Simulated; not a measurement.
# S: a trial structure relaxed, part 3 of 3

Aim: relax S from this start, F type (C2/c, No. 15), and see where it ends.

DFT PBE, scalar-relativistic, plane waves, PAW. Earlier steps stand in the parts before.

### Step 5. Relaxing again on a mesh for the new cell (candidate A)

Input file input.yaml:

```yaml
crystal:
  lattice:
    - [2.1770595549, -2.1781584799, -0.0781765185]
    - [2.1770595549, 2.1781584799, -0.0781765185]
    - [-1.961336754, 0.0, 5.5666942891]
  atoms:
    - { symbol: S, position: [0.5853851042, 0.5853851042, 0.1723479597] }
    - { symbol: S, position: [0.4146148958, 0.4146148958, 0.8276520403] }
basis:
  ecutwfc: 420
kpoints:
  mp_grid: { grid: [12, 12, 8] }
hamiltonian:
  xc: pbe
scf:
  occupations: { method: gaussian, width: 0.01 }
output:
  forces: true
  stress: true
  eigenvalues: true
relax:
  adjacent_minimum: "off"
  f_tol: 0.01
  max_steps: 80
  cell: { stress_tol: 0.05 }
```

The program printed:

```text
Warning: RAYON_NUM_THREADS=1 ignored (pool sized by the plan → 1); use --threads N
Engine: dft, x86_64-unknown-linux-gnu
Pseudopotentials: kind: paw
Pseudopotential: S, paw, valence charge 6, recommended cutoff 420 eV (normal), S.paw
Functional definition: PBE
  parameter kappa = 0.804
  parameter beta = 0.06672455060314922
  exchange = pbe_x(kappa = kappa, mu = beta*pi^2/3)
  correlation = pbe_c(beta = beta)
Crystal: 2 atoms, lattice volume = 52.126 Å³
Basis set: ecut = 420 eV, 1023 PW (Γ), exchange–correlation on 48×48×80 points (8 copies of the dense FFT grid, shifted against one another)
Bands: 10, of which v1, the nominal top of the filled ones, is band 6 counted from 1 (5 counted from 0)
Symmetry: 4 space group operations
Space group: C2/m (ITA 12), of the structure as read, at distance tolerance 3.7e-5 Å
k-points: 320 of 1152
Non-local potential: S, projectors of the file, l = 0: 2, l = 1: 2, l = 2: 2
PAW form: soft (Blöchl's): semilocal exchange-correlation on the pseudo side does not see the compensation charge
PAW one-centre angular grid: S, 110 points (default); XC on 64 Gauss nodes
Initial density: superposition of atomic densities (neutral atoms: chi_scale 0, normalization atom), corrected by the library's trained network
Initial wavefunctions: pseudopotential atomic-orbital guess
Functional: x = pbe(κ = 0.804, μ = 0.2195149727645171), c = pbe(β = 0.06672455060314922)
SCF iter   1: F=—  HF=-1803.731250 eV  |F-HF|=—  |Δ(HF+E_count)|=         —  Δρ=5.52e-3  dr2=3.07e-2  ethr=1.77e-3  ⟨swp⟩=6.1  Hψ=25165  notcnv=0
preconditioner: auto → LDOS  [metal: Δε(μ)=0.009 eV  Ē_g=11.476 eV  σ=0.010 eV  W_gap=0.43  n_scr=10 (ndim 8)  ℏωp=17.8 eV  f_vac=0.029  D(μ)=2.10/eV (n_scr^D=20)  β→1.0]
SCF iter   2: F=—  HF=-1803.727382 eV  |F-HF|=—  |Δ(HF+E_count)|=   3.87e-3  Δρ=5.28e-3  dr2=2.66e-2  ethr=2.56e-4  ⟨swp⟩=3.2  Hψ=9133  notcnv=0  defer=63
SCF iter   3: F=—  HF=-1803.719688 eV  |F-HF|=—  |Δ(HF+E_count)|=   7.69e-3  Δρ=4.17e-4  dr2=2.04e-4  ethr=2.21e-4  ⟨swp⟩=2.6  Hψ=5642  notcnv=0  defer=63
SCF iter   4: F=—  HF=-1803.719672 eV  |F-HF|=—  |Δ(HF+E_count)|=   1.63e-5  Δρ=8.86e-5  dr2=3.41e-6  ethr=1.70e-6  ⟨swp⟩=2.0  Hψ=5952  notcnv=0  defer=63
SCF iter   5: F=—  HF=-1803.719709 eV  |F-HF|=—  |Δ(HF+E_count)|=   3.74e-5  Δρ=1.53e-5  dr2=3.06e-7  ethr=2.84e-8  ⟨swp⟩=2.1  Hψ=5099  notcnv=0  defer=63
SCF iter   6: F=-1803.719709 eV  HF=-1803.719709 eV  |F-HF|=2.25e-9  |Δ(HF+E_count)|=   1.19e-7  Δρ=1.93e-6  dr2=2.12e-9  ethr=8.33e-10  ⟨swp⟩=6.6  Hψ=15912  notcnv=0
SCF 1 converged in 6 iterations: F = -1803.719709 eV  dr2 = 2.12e-9
relax step   1: F+E_penalty+E_count = -1803.71970907 eV  Δ(F+E_penalty+E_count) = +0.000e0 eV  max|allowed force component| = 3.584e-3 eV/Å  Δτ_max = 0.0000 Å  P = -0.001 GPa  Ω = 52.126 Å³  (6 SCF iters, dr2 threshold 1.00e-7 eV, accepted)
Crystal: 2 atoms, lattice volume = 52.083 Å³
Initial density: handed on by an earlier stage of this run
Initial wavefunctions: those handed on with the density
iter 1 solved again at ethr=3.14e-8 eV; its pass at ethr=3.10e-3 eV (dr2=3.77e-6 eV) is discarded
SCF iter   1: F=—  HF=-1803.719726 eV  |F-HF|=—  |Δ(HF+E_count)|=         —  Δρ=1.26e-4  dr2=4.01e-6  ethr=3.14e-8  ⟨swp⟩=3.1  Hψ=27439  notcnv=0
preconditioner: auto → LDOS  [metal: Δε(μ)=0.010 eV  Ē_g=11.450 eV  σ=0.010 eV  W_gap=0.47  n_scr=10 (ndim 8)  ℏωp=17.8 eV  f_vac=0.018  D(μ)=2.04/eV (n_scr^D=16)  β→1.0]
SCF iter   2: F=—  HF=-1803.719758 eV  |F-HF|=—  |Δ(HF+E_count)|=   3.17e-5  Δρ=3.51e-5  dr2=8.89e-7  ethr=3.14e-8  ⟨swp⟩=2.4  Hψ=4672  notcnv=0
SCF iter   3: F=—  HF=-1803.719758 eV  |F-HF|=—  |Δ(HF+E_count)|=   9.57e-8  Δρ=1.42e-5  dr2=2.07e-7  ethr=7.41e-9  ⟨swp⟩=2.1  Hψ=4579  notcnv=0
SCF iter   4: F=—  HF=-1803.719758 eV  |F-HF|=—  |Δ(HF+E_count)|=   5.10e-8  Δρ=3.26e-6  dr2=9.41e-9  ethr=1.73e-9  ⟨swp⟩=2.5  Hψ=4419  notcnv=0
SCF iter   5: F=-1803.719758 eV  HF=-1803.719758 eV  |F-HF|=1.76e-10  |Δ(HF+E_count)|=  9.57e-10  Δρ=7.63e-7  dr2=5.40e-10  ethr=6.75e-11  ⟨swp⟩=4.4  Hψ=10116  notcnv=0
SCF 2 converged in 5 iterations: F = -1803.719758 eV  dr2 = 5.40e-10
relax step   2: F+E_penalty+E_count = -1803.71975778 eV  Δ(F+E_penalty+E_count) = -4.871e-5 eV  max|allowed force component| = 2.386e-3 eV/Å  Δτ_max = 0.0018 Å  P = -0.026 GPa  Ω = 52.083 Å³  energy of the carried Pulay correction = +1.615e-6 eV  (5 SCF iters, dr2 threshold 8.09e-9 eV, accepted)
Crystal: 2 atoms, lattice volume = 51.570 Å³
Basis set: ecut = 420 eV, 999 PW (Γ), exchange–correlation on 48×48×80 points (8 copies of the dense FFT grid, shifted against one another)
iter 1 solved again at ethr=8.65e-7 eV; its pass at ethr=3.10e-3 eV (dr2=1.04e-4 eV) is discarded
SCF iter   1: F=—  HF=-1803.719945 eV  |F-HF|=—  |Δ(HF+E_count)|=         —  Δρ=8.11e-4  dr2=1.46e-4  ethr=8.65e-7  ⟨swp⟩=3.0  Hψ=28724  notcnv=0
preconditioner: auto → none  [insulator: Δε(μ)=0.013 eV  Ē_g=11.458 eV  σ=0.010 eV  W_gap=0.56  n_scr=10 (ndim 8)  ℏωp=17.9 eV  f_vac=0.005  D(μ)=1.57/eV (n_scr^D=12)  ε∞_Penn≈3.4]
SCF iter   2: F=—  HF=-1803.719945 eV  |F-HF|=—  |Δ(HF+E_count)|=   2.12e-7  Δρ=3.68e-4  dr2=2.89e-5  ethr=8.65e-7  ⟨swp⟩=2.0  Hψ=4771  notcnv=0
SCF iter   3: F=—  HF=-1803.719972 eV  |F-HF|=—  |Δ(HF+E_count)|=   2.71e-5  Δρ=8.71e-5  dr2=6.06e-6  ethr=2.41e-7  ⟨swp⟩=2.4  Hψ=4929  notcnv=0
SCF iter   4: F=—  HF=-1803.719972 eV  |F-HF|=—  |Δ(HF+E_count)|=   4.97e-7  Δρ=1.85e-5  dr2=1.14e-7  ethr=5.05e-8  ⟨swp⟩=2.0  Hψ=4243  notcnv=0
iter 5 did not close the SCF: its close was put off for the readings that it lacked (scf_convergence_deferred on its scf_iter line)
SCF iter   5: F=-1803.719972 eV  HF=-1803.719972 eV  |F-HF|=1.08e-9  |Δ(HF+E_count)|=   6.52e-8  Δρ=1.51e-6  dr2=7.32e-10  ethr=9.54e-10  ⟨swp⟩=2.3  Hψ=4886  notcnv=0
SCF iter   6: F=-1803.719972 eV  HF=-1803.719972 eV  |F-HF|=3.18e-12  |Δ(HF+E_count)|=   1.32e-9  Δρ=2.26e-7  dr2=1.86e-11  ethr=6.10e-12  ⟨swp⟩=2.1  Hψ=11181  notcnv=0
SCF 3 converged in 6 iterations: F = -1803.719972 eV  dr2 = 1.86e-11
relax step   3: F+E_penalty+E_count = -1803.71997192 eV  Δ(F+E_penalty+E_count) = -2.141e-4 eV  max|allowed force component| = 1.618e-3 eV/Å  Δτ_max = 0.0116 Å  P = -0.072 GPa  Ω = 51.570 Å³  energy of the carried Pulay correction = +1.822e-5 eV  (6 SCF iters, dr2 threshold 9.53e-9 eV, accepted)
Crystal: 2 atoms, lattice volume = 50.972 Å³
Basis set: ecut = 420 eV, 997 PW (Γ), exchange–correlation on 48×48×80 points (8 copies of the dense FFT grid, shifted against one another)
iter 1 solved again at ethr=6.58e-7 eV; its pass at ethr=3.10e-3 eV (dr2=7.90e-5 eV) is discarded
SCF iter   1: F=—  HF=-1803.720070 eV  |F-HF|=—  |Δ(HF+E_count)|=         —  Δρ=7.52e-4  dr2=1.28e-4  ethr=6.58e-7  ⟨swp⟩=3.0  Hψ=28574  notcnv=0
eigensolver tolerance schedule calibrated: the retry pair's looser diagonalisation under-reported the residual by θ = 0.38 (0.10/decade); ethr = c·dr2/N_el runs at the constant in force after the calibration composes with the one it found (an armed cap, an earlier calibration), c = 9.3e-2
preconditioner: auto → none  [insulator: Δε(μ)=0.016 eV  Ē_g=11.472 eV  σ=0.010 eV  W_gap=0.65  n_scr=10 (ndim 8)  ℏωp=18.0 eV  f_vac=0.002  D(μ)=1.41/eV (n_scr^D=10)  ε∞_Penn≈3.5]
SCF iter   2: F=—  HF=-1803.720065 eV  |F-HF|=—  |Δ(HF+E_count)|=   5.22e-6  Δρ=3.46e-4  dr2=2.60e-5  ethr=6.58e-7  ⟨swp⟩=1.6  Hψ=3958  notcnv=0
SCF iter   3: F=—  HF=-1803.720066 eV  |F-HF|=—  |Δ(HF+E_count)|=   1.15e-6  Δρ=3.96e-5  dr2=1.16e-6  ethr=2.02e-7  ⟨swp⟩=2.7  Hψ=5112  notcnv=0
SCF iter   4: F=—  HF=-1803.720066 eV  |F-HF|=—  |Δ(HF+E_count)|=   5.70e-7  Δρ=1.45e-5  dr2=1.49e-7  ethr=9.00e-9  ⟨swp⟩=2.0  Hψ=4324  notcnv=0
iter 5 did not close the SCF: its close was put off for the readings that it lacked (scf_convergence_deferred on its scf_iter line)
SCF iter   5: F=-1803.720066 eV  HF=-1803.720066 eV  |F-HF|=4.21e-9  |Δ(HF+E_count)|=   4.07e-9  Δρ=4.19e-6  dr2=1.24e-8  ethr=1.16e-9  ⟨swp⟩=2.7  Hψ=4603  notcnv=0
SCF iter   6: F=-1803.720066 eV  HF=-1803.720066 eV  |F-HF|=4.27e-11  |Δ(HF+E_count)|=  9.59e-10  Δρ=6.51e-7  dr2=3.02e-10  ethr=9.61e-11  ⟨swp⟩=2.8  Hψ=11223  notcnv=0
SCF 4 converged in 6 iterations: F = -1803.720066 eV  dr2 = 3.02e-10
relax step   4: F+E_penalty+E_count = -1803.72006567 eV  Δ(F+E_penalty+E_count) = -9.375e-5 eV  max|allowed force component| = 7.025e-3 eV/Å  Δτ_max = 0.0105 Å  P = -0.021 GPa  Ω = 50.972 Å³  energy of the carried Pulay correction = +3.694e-5 eV  (6 SCF iters, dr2 threshold 1.94e-8 eV, accepted)
Crystal: 2 atoms, lattice volume = 50.995 Å³
iter 1 solved again at ethr=2.06e-8 eV; its pass at ethr=3.10e-3 eV (dr2=2.48e-6 eV) is discarded
SCF iter   1: F=—  HF=-1803.720086 eV  |F-HF|=—  |Δ(HF+E_count)|=         —  Δρ=1.12e-4  dr2=3.39e-6  ethr=2.06e-8  ⟨swp⟩=3.1  Hψ=27537  notcnv=0
preconditioner: auto → none  [insulator: Δε(μ)=0.015 eV  Ē_g=11.472 eV  σ=0.010 eV  W_gap=0.62  n_scr=10 (ndim 8)  ℏωp=18.0 eV  f_vac=0.003  D(μ)=1.43/eV (n_scr^D=10)  ε∞_Penn≈3.5]
SCF iter   2: F=—  HF=-1803.720083 eV  |F-HF|=—  |Δ(HF+E_count)|=   2.55e-6  Δρ=5.01e-5  dr2=5.67e-7  ethr=2.06e-8  ⟨swp⟩=2.5  Hψ=4646  notcnv=0
SCF iter   3: F=—  HF=-1803.720083 eV  |F-HF|=—  |Δ(HF+E_count)|=   1.19e-7  Δρ=1.47e-5  dr2=1.23e-7  ethr=4.72e-9  ⟨swp⟩=2.5  Hψ=5039  notcnv=0
iter 4 did not close the SCF: its close was put off for the readings that it lacked (scf_convergence_deferred on its scf_iter line)
SCF iter   4: F=-1803.720083 eV  HF=-1803.720083 eV  |F-HF|=1.82e-9  |Δ(HF+E_count)|=   1.39e-8  Δρ=3.32e-6  dr2=3.12e-9  ethr=1.03e-9  ⟨swp⟩=2.0  Hψ=4243  notcnv=0
iter 5 did not close the SCF: its close was put off for the readings that it lacked (scf_convergence_deferred on its scf_iter line)
SCF iter   5: F=-1803.720083 eV  HF=-1803.720083 eV  |F-HF|=5.46e-11  |Δ(HF+E_count)|=   2.17e-9  Δρ=4.57e-7  dr2=6.48e-11  ethr=2.60e-11  ⟨swp⟩=2.3  Hψ=4776  notcnv=0
SCF iter   6: F=-1803.720083 eV  HF=-1803.720083 eV  |F-HF|=2.05e-12  |Δ(HF+E_count)|=  6.87e-11  Δρ=7.72e-8  dr2=1.78e-12  ethr=1.00e-12  ⟨swp⟩=1.1  Hψ=9643  notcnv=0
SCF 5 converged in 6 iterations: F = -1803.720083 eV  dr2 = 1.78e-12
relax step   5: F+E_penalty+E_count = -1803.72008324 eV  Δ(F+E_penalty+E_count) = -1.757e-5 eV  max|allowed force component| = 4.276e-3 eV/Å  Δτ_max = 0.0015 Å  P = -0.019 GPa  Ω = 50.995 Å³  energy of the carried Pulay correction = +3.597e-5 eV  (6 SCF iters, dr2 threshold 9.73e-9 eV, accepted)
Initial wavefunctions: pseudopotential atomic-orbital guess (no wavefunctions were taken with the density)
iter 1 solved again at ethr=1.31e-6 eV; its pass at ethr=3.10e-3 eV (dr2=1.57e-4 eV) is discarded
SCF iter   1: F=—  HF=-1803.720058 eV  |F-HF|=—  |Δ(HF+E_count)|=         —  Δρ=1.00e-5  dr2=6.50e-9  ethr=1.31e-6  ⟨swp⟩=3.1  Hψ=34126  notcnv=0
eigensolver tolerance schedule: the retry pair's looser diagonalisation over-reported the residual by 24124.61 of it (diagonalisation noise at an unbounded share of the residual, at the tolerance the schedule requests for it); recorded, not acted on — ethr = c·dr2/N_el stays at c = 1.0e-1
SCF iter   2: F=—  HF=-1803.720057 eV  |F-HF|=—  |Δ(HF+E_count)|=   1.75e-6  Δρ=4.84e-6  dr2=2.56e-9  ethr=5.41e-11  ⟨swp⟩=3.4  Hψ=6571  notcnv=0
SCF iter   3: F=—  HF=-1803.720057 eV  |F-HF|=—  |Δ(HF+E_count)|=   8.04e-9  Δρ=2.52e-6  dr2=3.76e-10  ethr=2.13e-11  ⟨swp⟩=2.3  Hψ=4390  notcnv=0
SCF iter   4: F=—  HF=-1803.720057 eV  |F-HF|=—  |Δ(HF+E_count)|=   2.82e-9  Δρ=1.09e-6  dr2=7.60e-11  ethr=3.13e-12  ⟨swp⟩=2.2  Hψ=5063  notcnv=0
iter 5 did not close the SCF: its close was put off for the readings that it lacked (scf_convergence_deferred on its scf_iter line)
SCF iter   5: F=-1803.720057 eV  HF=-1803.720057 eV  |F-HF|=2.14e-11  |Δ(HF+E_count)|=  5.61e-10  Δρ=3.19e-7  dr2=1.88e-11  ethr=1.00e-12  ⟨swp⟩=2.8  Hψ=5317  notcnv=0
SCF iter   6: F=-1803.720057 eV  HF=-1803.720057 eV  |F-HF|=2.27e-12  |Δ(HF+E_count)|=  2.59e-11  Δρ=8.18e-8  dr2=2.53e-12  ethr=1.00e-12  ⟨swp⟩=4.8  Hψ=13865  notcnv=0
SCF 6 converged in 6 iterations: F = -1803.720057 eV  dr2 = 2.53e-12
relax step   6: F+E_penalty+E_count = -1803.72005652 eV  Δ(F+E_penalty+E_count) = +2.672e-5 eV  max|allowed force component| = 4.223e-3 eV/Å  Δτ_max = 0.0000 Å  P = -0.020 GPa  Ω = 50.995 Å³  stress off target by 2.67e-2 GPa  SCF on the basis re-selected at this cell (its energy is not comparable with the rows above)  (6 SCF iters)
basis re-selected at this cell: Δ(F+E_penalty+E_count) = +2.672e-5 eV, ΔP = -0.001 GPa vs the last step (what re-selecting the basis moved, of the pressure what is left beyond the Pulay correction that the steps carried, after the strain that the cell walked since its last selection, with what the two solves' SCF thresholds leave and, on support functions, any second-order correction that the steps lacked; it is no measure of the basis error at this ecutwfc). This SCF's stress stands 2.67e-2 GPa from its target on what of the cell is left free (relax.cell.stress_tol is 5.00e-2 GPa) and its largest allowed force component is 4.22e-3 eV/Å (relax.f_tol is 1.00e-2 eV/Å): within both
SCF converged after 6 iterations
Free energy (F): -1803.720057 eV
Harris-Foulkes:  -1803.720057 eV  (|F-HF|=2.27e-12)
Internal energy: -1803.719985 eV  (E = F + TS)
E sigma→0 (E₀):  -1803.720021 eV
Entropy (-TS):   -0.000071 eV (-0.036 meV/atom)
Fermi energy:    3.359260 eV
--- Per-component energies (eV) ---
  E_band       = -35.649279
  E_kinetic    = 209.913179
  E_local      = -342.824480  (includes V_loc(G=0)·N_el)
  E_nonlocal   = 58.063060
  E_hartree    = 110.371191
  E_xc         = -191.791496
  E_vxc        = -171.568308  (∫ρ·V_xc dr)
  E_paw        = -1200.536035  (= ΣΔE_a)
  E_vpaw       = -9.975111  (= ΣTr[D̂ρ^β])
  E_aug_tail   = 0.000003  (compensation charges beyond the density's cutoff)
  E_ewald      = -446.915406
  E_smearing   = -0.000071  (= −TS)
  E_closure    = -0.000000  (closes the sum)
  Σ components = -1803.720057   (vs F -1803.720057, Δ=0.00e0)
--- Forces (eV/Å), atoms counted from 1 ---
  atom   1  S      0.00018964     0.00000000    -0.00422258
  atom   2  S     -0.00018964    -0.00000000     0.00422258
  max |Σ_I F_I| component: 2.71e-20 eV/Å
--- Stress (GPa, compression-positive) ---
       -0.015422      -0.000000      -0.001595
       -0.000000      -0.017334       0.000000
       -0.001595       0.000000      -0.026502
  P = ⅓ Tr σ = -0.0198 GPa (-0.198 kbar)
--- Band table (eV; the first three rows and the last of 320) ---
  k-point 0: bands = ["-12.9432", "-7.4170", "-2.3600", "1.9218", "1.9233", "5.3379", "5.3394", "8.3219", "9.1338", "10.6128"]
  k-point 1: bands = ["-12.9360", "-7.4758", "-2.2183", "1.9137", "1.9152", "5.3636", "5.3651", "7.7099", "9.1552", "10.5796"]
  k-point 2: bands = ["-12.9183", "-7.6104", "-1.8661", "1.8944", "1.8959", "5.4262", "5.4277", "6.6823", "9.1103", "10.5048"]
  k-point 319: bands = ["-11.4169", "-5.6127", "-1.5397", "-1.4296", "-0.3342", "1.9601", "2.3337", "7.8319", "8.6560", "10.3128"]
--- Relaxed structure (5 steps of the walk, 5 accepted, 1 SCFs on fresh bases) ---
  F+E_penalty+E_count = -1803.72005652 eV   max|allowed force component| = 4.223e-3 eV/Å   (the final SCF, on the basis selected at the relaxed cell)
  cell:  # Å, volume = 50.9946 Å³
    - [2.1789655356297617, -2.17919252567062, -0.07943234418211338]
    - [2.1789655356297617, 2.17919252567062, -0.07943234418211338]
    - [-1.9707599832753822, -4.959119167287902e-32, 5.441517780740132]
  atoms:
    - { symbol: S, position: [0.587708558907074, 0.587708558907074, 0.17645581526679813] }
    - { symbol: S, position: [0.41229144109292615, 0.41229144109292615, 0.8235441847332016] }
```

Run time: 30 s. Hardware: 1 thread of an x86-64 CPU, shared host; peak memory 0.52 GiB.

Step by step:

| step | E - E(step 1) (eV/cell) | largest force component (eV/Å) | pressure (GPa) | volume (Å³) |
| --- | --- | --- | --- | --- |
| 1 | 0.0000 | 0.0036 | 0.00 | 52.13 |
| 2 | 0.0000 | 0.0024 | -0.03 | 52.08 |
| 3 | -0.0003 | 0.0016 | -0.07 | 51.57 |
| 4 | -0.0004 | 0.0070 | -0.02 | 50.97 |
| 5 | -0.0004 | 0.0043 | -0.02 | 50.99 |
| 6 | -0.0003 | 0.0042 | -0.02 | 50.99 |

Step 1 is the start. Step 6 repeats the geometry before it on a plane-wave basis chosen anew for that cell, so its energy need not be comparable with the rows above.

Lengths and angles in the start's conventional setting:

|  | before | after | change |
| --- | --- | --- | --- |
| a (Å) | 4.357 | 4.361 | +0.1 % |
| b (Å) | 4.356 | 4.358 | 0.0 % |
| c (Å) | 5.902 | 5.787 | -1.9 % |
| β (°) | 111.47 | 112.00 | +0.5 % |
| volume (Å³/atom) | 26.06 | 25.50 | -2.2 % |
| shortest distance (Å) | 1.893 | 1.894 | 0.0 % |
| space group (0.01 Å) | C2/m | C2/m | same |

Forces and stress were held to the start's 4 operations: a distortion of lower symmetry was not tested.

### Step 6. What came out

What follows sums up all 3 parts. Changes of volume or cell count from the first structure of part 1.

Rows marked E are candidates relaxed earlier by the same steps.

```
candidate                      start  space group at the end  atoms  volume (Å³/atom)  energy above the lowest (meV/atom)  gap on the mesh (eV)
       E1  Se type (P3_221, No. 154)                  P3_221      3             34.40                                 0.0                  2.48
        A      F type (C2/c, No. 15)                    C2/m      2             25.50                               160.7                  0.00
```

What this shows: E1 (P3_221) is lowest, 161 meV/atom under A. Other structures, not tried here, may lie lower. Candidate A ended in another space group than at the start: C2/c to C2/m. Spin polarisation is off in the runs that give these values; a magnetic solution could lie lower.

These are semilocal Kohn-Sham gaps, which aren't the measured quantity. Such gaps usually fall short of the measured ones.
